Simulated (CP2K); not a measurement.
# PBE/TZV2P-MOLOPT-PBE-GTH (core potential) run of C2H6Cl2Si (dichlorodimethylsilane)

Aim: the energy change on altering one bond length of C2H6Cl2Si (dichlorodimethylsilane) at PBE/TZV2P-MOLOPT-PBE-GTH (core potential), from 2 runs. 

The calculation is run with CP2K 2026.2.

## 1. The structure to begin with

The species is C2H6Cl2Si (11 atoms), meant as a singlet with charge 0. As SMILES, `C[Si](C)(Cl)Cl`. Geometry: relaxed at PBE0-D4/def2-TZVP.

Bond lengths: C1–Si2 1.851 Å, Si2–C3 1.851 Å, Si2–Cl4 2.058 Å, Si2–Cl5 2.058 Å, C1–H6 1.093 Å, C1–H7 1.091 Å, C1–H8 1.093 Å, C3–H9 1.093 Å, C3–H10 1.091 Å, C3–H11 1.093 Å. Some angles: C1–Si2–C3 114.5°, C1–Si2–Cl4 108.6°, C1–Si2–Cl5 108.6°, C3–Si2–Cl4 108.6°, C3–Si2–Cl5 108.6°, Cl4–Si2–Cl5 107.7°, Si2–C1–H6 110.3°, Si2–C1–H7 110.5°, Si2–C1–H8 110.3°, Si2–C3–H9 110.3°.

## 2. A single-point energy at PBE/TZV2P-MOLOPT-PBE-GTH (core potential)

job.inp reads:

```
&GLOBAL
   PROJECT_NAME job
   RUN_TYPE ENERGY
   PRINT_LEVEL MEDIUM
&END GLOBAL

&FORCE_EVAL
   METHOD QUICKSTEP
   &DFT
      BASIS_SET_FILE_NAME BASIS_MOLOPT_UZH
      POTENTIAL_FILE_NAME POTENTIAL_UZH
      CHARGE 0
      MULTIPLICITY 1
      ! Quickstep
      &QS
         METHOD GPW
         EPS_DEFAULT 1.0E-10
      &END QS
      &MGRID
         CUTOFF 400
         REL_CUTOFF 50
         NGRIDS 4
      &END MGRID
      ! isolated system
      &POISSON
         PERIODIC NONE
         POISSON_SOLVER MULTIPOLE
      &END POISSON
      &SCF
         SCF_GUESS ATOMIC
         EPS_SCF 1.0E-06
         MAX_SCF 30
         &OT ON
            MINIMIZER DIIS
            PRECONDITIONER FULL_SINGLE_INVERSE
         &END OT
         &OUTER_SCF
            EPS_SCF 1.0E-06
            MAX_SCF 8
         &END OUTER_SCF
      &END SCF
      ! exchange and correlation
      &XC
         &XC_FUNCTIONAL PBE
         &END XC_FUNCTIONAL
      &END XC
      ! extra output
      &PRINT
         &MOMENTS
            PERIODIC F
            REFERENCE COM
            MAX_MOMENT 1
         &END MOMENTS
         &MO_CUBES
            NLUMO 1
            NHOMO -1
            WRITE_CUBE F
         &END MO_CUBES
         &HIRSHFELD OFF
         &END HIRSHFELD
      &END PRINT
   &END DFT
   &SUBSYS
      &CELL
         ABC [angstrom] 11.5 11.1 11
         PERIODIC NONE
      &END CELL
      &COORD
         C      4.253700     5.539435     6.478155
         Si     5.777920     5.679885     5.438135
         C      7.142410     4.525485     5.917865
         Cl     5.270650     5.318665     3.476485
         Cl     6.478880     7.611325     5.556855
         H      4.487600     5.755185     7.523515
         H      3.493520     6.245955     6.140375
         H      3.842160     4.529335     6.412035
         H      7.452880     4.714025     6.948445
         H      8.006480     4.662195     5.265295
         H      6.807080     3.488675     5.836625
      &END COORD
      &KIND C
         BASIS_SET TZV2P-MOLOPT-PBE-GTH-q4
         POTENTIAL GTH-PBE-q4
      &END KIND
      &KIND Si
         BASIS_SET TZV2P-MOLOPT-PBE-GTH-q4
         POTENTIAL GTH-PBE-q4
      &END KIND
      &KIND Cl
         BASIS_SET TZV2P-MOLOPT-PBE-GTH-q7
         POTENTIAL GTH-PBE-q7
      &END KIND
      &KIND H
         BASIS_SET TZV2P-MOLOPT-PBE-GTH-q1
         POTENTIAL GTH-PBE-q1
      &END KIND
   &END SUBSYS
&END FORCE_EVAL
```

Command:

```bash
$ OMP_NUM_THREADS=1 cp2k.psmp job.inp > job.out
```

Log:

```text
CP2K| version string:                                       CP2K version 2026.2
[...]
 GLOBAL| Method name                                                        CP2K
[...]
 GLOBAL| Run type                                                         ENERGY
[...]
 DFT| Spin restricted Kohn-Sham (RKS) calculation                            RKS
 DFT| Multiplicity                                                             1
[...]
 DFT| Charge                                                                   0
[...]
 FUNCTIONAL| PBE:
 QS| Method:                                                                 GPW
[...]
 QS| Density cutoff [a.u.]:                                                200.0
[...]
 QS| Relative density cutoff [a.u.]:                                        25.0
[...]
                             - Atoms:                                         11
[...]
                             - Spherical basis functions:                    229
[...]
 Number of electrons:                                                         32
[...]
     1 OT DIIS     0.80E-01    1.8     0.10656063       -45.0695470257 -4.51E+01
[...]
     3 OT DIIS     0.80E-01    1.8     0.00000059       -48.9624534678 -3.12E-09
  *** SCF run converged in     3 steps ***
[...]
  Overlap energy of the core charge distribution:               0.00000181908527
  Self energy of the core charge distribution:               -112.76300233753409
  Core Hamiltonian energy:                                     29.10998220832548
  Hartree energy:                                              47.43336581668608
  Exchange-correlation energy:                                -12.74280097436330
  Total energy:                                               -48.96245346780056
[...]
                     Mulliken Population Analysis
 #  Atom  Element  Kind  Atomic population                           Net charge
       1     C        1          4.083330                             -0.083330
       2     Si       2          3.274123                              0.725877
       3     C        1          4.083008                             -0.083008
       4     Cl       3          7.305918                             -0.305918
       5     Cl       3          7.305752                             -0.305752
       6     H        4          0.998605                              0.001395
       7     H        4          0.976350                              0.023650
       8     H        4          0.998829                              0.001171
       9     H        4          0.998793                              0.001207
      10     H        4          0.976449                              0.023551
      11     H        4          0.998843                              0.001157
 # Total charge                             32.000000                  0.000000
[...]
  Dipole moment [Debye]
    X= -0.1915947E+00 Y= -0.1551364E+01 Z=  0.1822693E+01  Total=      2.4011771
[...]
 HOMO - LUMO gap [eV] :    7.140823
 ENERGY| Total FORCE_EVAL ( QS ) energy [hartree]            -48.962453467800557
[...]
```

Run time: 65 s. Hardware: 1 thread of Arm Neoverse V2, shared host; peak memory 1 GiB.

## 3. The distorted shape, same level

qs.inp reads:

```
&GLOBAL
  PROJECT_NAME qs
  RUN_TYPE ENERGY
  PRINT_LEVEL MEDIUM
&END GLOBAL

&FORCE_EVAL
  METHOD QS
  &DFT
    BASIS_SET_FILE_NAME BASIS_MOLOPT_UZH
    POTENTIAL_FILE_NAME POTENTIAL_UZH
    CHARGE 0
    MULTIPLICITY 1
    &QS
      METHOD GPW
      EPS_DEFAULT 1.0E-10
    &END QS
    ! real-space grids
    &MGRID
      CUTOFF 400
      REL_CUTOFF 50
      NGRIDS 4
    &END MGRID
    &POISSON
      PERIODIC NONE
      POISSON_SOLVER MULTIPOLE
    &END POISSON
    ! self-consistent field
    &SCF
      SCF_GUESS ATOMIC
      EPS_SCF 1.0E-06
      MAX_SCF 150
      ADDED_MOS 5
      &DIAGONALIZATION
        ALGORITHM STANDARD
      &END DIAGONALIZATION
      &MIXING
        METHOD BROYDEN_MIXING
        ALPHA 0.2
        NBUFFER 4
      &END MIXING
    &END SCF
    ! exchange and correlation
    &XC
      &XC_FUNCTIONAL PBE
      &END XC_FUNCTIONAL
    &END XC
    &PRINT
      &MOMENTS
        PERIODIC F
        REFERENCE COM
        MAX_MOMENT 1
      &END MOMENTS
      &MO ON
        ENERGIES T
        OCCUPATION_NUMBERS T
        NDIGITS 6
        &EACH
          QS_SCF 0
        &END EACH
        ADD_LAST NUMERIC
      &END MO
      &HIRSHFELD OFF
      &END HIRSHFELD
    &END PRINT
  &END DFT
  &SUBSYS
    &CELL
      ABC [angstrom] 11.5 12.1 11
      PERIODIC NONE
    &END CELL
    &COORD
      UNIT bohr
      C     -3.4492453    -1.3330015     0.9642705
      Si    -0.5688869    -1.0675894    -1.0010824
      C      2.0096255    -3.2490893    -0.0945241
      Cl    -1.5274883    -1.7501963    -4.7080637
      Cl     1.4180505     4.4072571    -0.6645600
      H     -3.0072383    -0.9252931     2.9397147
      H     -4.8857773     0.0021278     0.3259589
      H     -4.2269432    -3.2418138     0.8393219
      H      2.5963287    -2.8928003     1.8529898
      H      3.6424811    -2.9907448    -1.3277027
      H      1.3759436    -5.2083762    -0.2480455
    &END COORD
    &TOPOLOGY
      &CENTER_COORDINATES
      &END CENTER_COORDINATES
    &END TOPOLOGY
    &KIND C
      BASIS_SET TZV2P-MOLOPT-PBE-GTH-q4
      POTENTIAL GTH-PBE-q4
    &END KIND
    &KIND Si
      BASIS_SET TZV2P-MOLOPT-PBE-GTH-q4
      POTENTIAL GTH-PBE-q4
    &END KIND
    &KIND Cl
      BASIS_SET TZV2P-MOLOPT-PBE-GTH-q7
      POTENTIAL GTH-PBE-q7
    &END KIND
    &KIND H
      BASIS_SET TZV2P-MOLOPT-PBE-GTH-q1
      POTENTIAL GTH-PBE-q1
    &END KIND
  &END SUBSYS
&END FORCE_EVAL
```

Command:

```bash
$ OMP_NUM_THREADS=1 cp2k.psmp -i qs.inp > qs.out 2>&1
```

Log (excerpt; [...] marks lines left out):

```text
CP2K| version string:                                       CP2K version 2026.2
[...]
 GLOBAL| Method name                                                        CP2K
[...]
 GLOBAL| Run type                                                         ENERGY
[...]
 DFT| Spin restricted Kohn-Sham (RKS) calculation                            RKS
 DFT| Multiplicity                                                             1
[...]
 DFT| Charge                                                                   0
[...]
 FUNCTIONAL| PBE:
 QS| Method:                                                                 GPW
[...]
 QS| Density cutoff [a.u.]:                                                200.0
[...]
 QS| Relative density cutoff [a.u.]:                                        25.0
[...]
                             - Atoms:                                         11
[...]
                             - Spherical basis functions:                    229
[...]
 Number of electrons:                                                         32
[...]
     1 NoMix/Diag. 0.20E+00    1.9     0.79083347       -48.3151135595 -4.83E+01
[...]
    34 Broy./Diag. 0.20E+00    2.3     0.00000042       -48.8739533857  1.37E-06
  *** SCF run converged in    34 steps ***
[...]
  Overlap energy of the core charge distribution:               0.00000181836133
  Self energy of the core charge distribution:               -112.76300233753409
  Core Hamiltonian energy:                                     28.79576646748918
  Hartree energy:                                              47.69231997772511
  Exchange-correlation energy:                                -12.59903931179129
  Total energy:                                               -48.87395338574977
[...]
                     Mulliken Population Analysis
 #  Atom  Element  Kind  Atomic population                           Net charge
       1     C        1          4.059150                             -0.059150
       2     Si       2          3.313078                              0.686922
       3     C        1          4.058799                             -0.058799
       4     Cl       3          7.233236                             -0.233236
[...]
  Dipole moment [Debye]
    X= -0.1884114E+01 Y= -0.6155730E+01 Z=  0.1438488E+01  Total=      6.5963741
 ENERGY| Total FORCE_EVAL ( QS ) energy [hartree]            -48.873953385749772
[...]
```

Wall time 78 s (1 thread of Arm Neoverse V2, shared host); peak memory 1.7 GiB.

## 4. What came out

Level: PBE/TZV2P-MOLOPT-PBE-GTH (core potential).

| quantity | value |
| --- | --- |
| first shape: total energy | -48.96245 Eh |
| first shape: dipole moment | 2.40 D |
| first shape: HOMO energy | -7.28 eV |
| first shape: LUMO energy | -0.13 eV |
| first shape: HOMO–LUMO gap | 7.14 eV |
| distorted shape: total energy | -48.87395 Eh |
| distorted shape: dipole moment | 6.60 D |
| distorted shape: HOMO energy | -5.95 eV |
| distorted shape: LUMO energy | -3.96 eV |
| distorted shape: HOMO–LUMO gap | 1.98 eV |
| energy change with the Si2–Cl5 bond stretched from 2.058 to 3.087 Å | 2.408 eV |

**Reading.** With the Si2–Cl5 bond stretched from 2.058 to 3.087 Å the energy rises by 2.41 eV (56 kcal/mol). The first shape isn't relaxed at this level, so the change isn't measured from a minimum. A restricted reference can't describe the breaking bond well at this length.
